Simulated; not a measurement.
**GaAs, 8 atoms: molecular dynamics on a GPU**

Wanted: a few steps of dynamics of GaAs in a cell of 8 atoms; the run's time is noted too.

Computed with an electronic-structure code early development (run time, molecular dynamics, PBE, PAW, unless a step's input says otherwise).

## 1. Starting point

It takes space group F-43m (No. 216, cubic). The conventional cell has a = 5.653 Å, b = 5.653 Å, c = 5.653 Å, α = 90.00°, β = 90.00°, γ = 90.00°. Ga (site symmetry -43m) has 4 As at 2.45 Å as nearest neighbours. As (site symmetry -43m) has 4 Ga at 2.45 Å as nearest neighbours.

Structure file:

```xyz
8
Lattice="5.6530 0.0000 0.0000 0.0000 5.6530 0.0000 0.0000 0.0000 5.6530" Properties=species:S:1:pos:R:3 pbc="T T T"
Ga    0.0000    0.0000    0.0000
Ga    0.0000    2.8265    2.8265
Ga    2.8265    0.0000    2.8265
Ga    2.8265    2.8265    0.0000
As    1.4132    1.4132    1.4132
As    1.4132    4.2397    4.2397
As    4.2397    1.4132    4.2397
As    4.2397    4.2397    1.4132
```

## 2. Running it

The input, input.yaml:

```yaml
crystal:
  lattice:
    - [5.653, 0, 0]
    - [0, 5.653, 0]
    - [0, 0, 5.653]
  atoms:
    - { symbol: Ga, position: [0, 0, 0] }
    - { symbol: Ga, position: [0, 0.5, 0.5] }
    - { symbol: Ga, position: [0.5, 0, 0.5] }
    - { symbol: Ga, position: [0.5, 0.5, 0] }
    - { symbol: As, position: [0.25, 0.25, 0.25] }
    - { symbol: As, position: [0.25, 0.75, 0.75] }
    - { symbol: As, position: [0.75, 0.25, 0.75] }
    - { symbol: As, position: [0.75, 0.75, 0.25] }
kpoints:
  mp_grid: { grid: [2, 2, 2] }
hamiltonian:
  xc: pbe
  pseudopotentials: { kind: paw, source: jth }
magnetization:
  spin_polarized: false
scf:
  occupations: { method: fixed }
output:
  forces: true
  stress: false
md:
  ensemble: nve
  temperature: 1500
  timestep: 2.0
  n_steps: 100
  seed: 7
  initial_velocities: maxwell_boltzmann
basis:
  ecutwfc: "550 eV"
```

The run is started by

```bash
$ dft run input --backend cuda --devices 1 --threads 11 --events-out ev
```

The file ev holds the program's event stream: a line an event, wall_s in seconds from launch. This is an excerpt: events on set-up of hardware, phases and memory, routine notices, empty fields, the tables of k points, levels and occupations and some bookkeeping fields are left out, and numbers are rounded. Long arrays show their count and first entries.

ev, cut to the lines that bear on the results:

```text
{"event":"deck_notice","wall_s":0.005,"data":{"kind":"symmetry_auto_disabled","severity":"warning","detail":"md: disabling space-group detection — thermal motion breaks the input geometry's symmetry, so the full k-mesh is solved, and no spatial operation symmetrises the density"}}
[... left out: 3 deck_notice ...]
{"event":"step_started","wall_s":0.005,"data":{"kind":"md"}}
{"event":"scf_started","wall_s":0.315,"data":{"index":0,"role":"production"}}
[...]
[... left out: 97 density_extrapolation, 97 scf_started, 97 setup, 325 scf_iter, 97 scf_done, 96 md_step ...]
[...]
{"event":"density_extrapolation","wall_s":90.525,"data":{"scheme":"transplant","delta_rho_rms_e_ang3":0.03074,"sad_shift_rms_e_ang3":0.04619,"n_densities":4,"n_orbital_sets":3}}
{"event":"scf_started","wall_s":90.535,"data":{"index":100,"role":"production"}}
[... left out: 1 setup, 6 scf_iter ...]
[...]
{"event":"nscf","wall_s":91.638,"data":{"n_k":8,"n_bands":68,"n_guard_bands":0,"n_alloc":8,"k_batch":1}}
[...]
{"event":"device_alloc_peak","wall_s":91.964,"data":{"alloc_peak_gib":[6.196615]}}
{"event":"step_finished","wall_s":91.964,"data":{"kind":"md"}}
```

It took 93 s on 1 × NVIDIA GB300 Max-Q with 11 threads of Arm Neoverse V2 (Grace), shared host; peak host memory 1.6 GiB. GPU memory at its peak: 6.2 GiB.

## 3. Derived from the events

Residual in the first SCF:

(pass, log10 dr2): (1, 0.2), (2, -0.2), (3, -2.1), (4, -2.7), (5, -4.1), (6, -5.4), (7, -6.6), (8, -7.8), (9, -8.9)

Time by stage:

```
       stage  seconds  share (%)
    start-up     0.32          0
   first SCF      1.5          2
all after it       90         98
```

The trajectory:

```
time (fs)  T (K)  potential (meV/atom)  conserved (meV/atom)  SCF passes
      0.0   1500                   0.0                  0.00           9
     12.0   1186                  35.6                  0.09           4
     24.0    620                  99.8                  0.23           3
     36.0    439                 120.2                  0.23           3
     48.0    653                  95.9                  0.14           3
     60.0    837                  75.1                  0.12           6
     72.0    840                  74.8                  0.14           3
     84.0    756                  84.3                  0.16           3
     96.0    649                  96.3                  0.15           3
    108.0    495                 113.8                  0.15           3
    120.0    333                 132.2                  0.19           6
    132.0    363                 128.8                  0.19           4
    144.0    550                 107.5                  0.12           3
    156.0    639                  97.5                  0.13           2
    168.0    625                  99.2                  0.17           3
    180.0    680                  92.9                  0.17           6
    192.0    806                  78.7                  0.11           3
```

## 4. Outcome

```
                              quantity                                                                                  value
        time per pass of the first SCF                                                                                 0.17 s
                           free energy                                                    -34543.1189 eV (-4317.8899 eV/atom)
                  electrons solved for                                                                                    112
                     SCF passes in all                                                                                    352
                         largest force                                                                             1.709 eV/Å
                                 steps                                                                         100 of 2.00 fs
           temperature, first and last                                                                            1500, 814 K
largest change of the conserved energy                                                                          0.26 meV/atom
                  time a step (median)                                                                                 0.84 s
                             wall time  93 s (1 × NVIDIA GB300 Max-Q with 11 threads of Arm Neoverse V2 (Grace), shared host)
```

The largest share of the engine's clock (98 %) was the work after the first SCF. A step took about 0.84 s, so a picosecond at this time step would take some 7 min. 200 fs are too few for averages. The k sampling stands for a supercell only 11 Å thick at its thinnest, so the values belong to these settings.
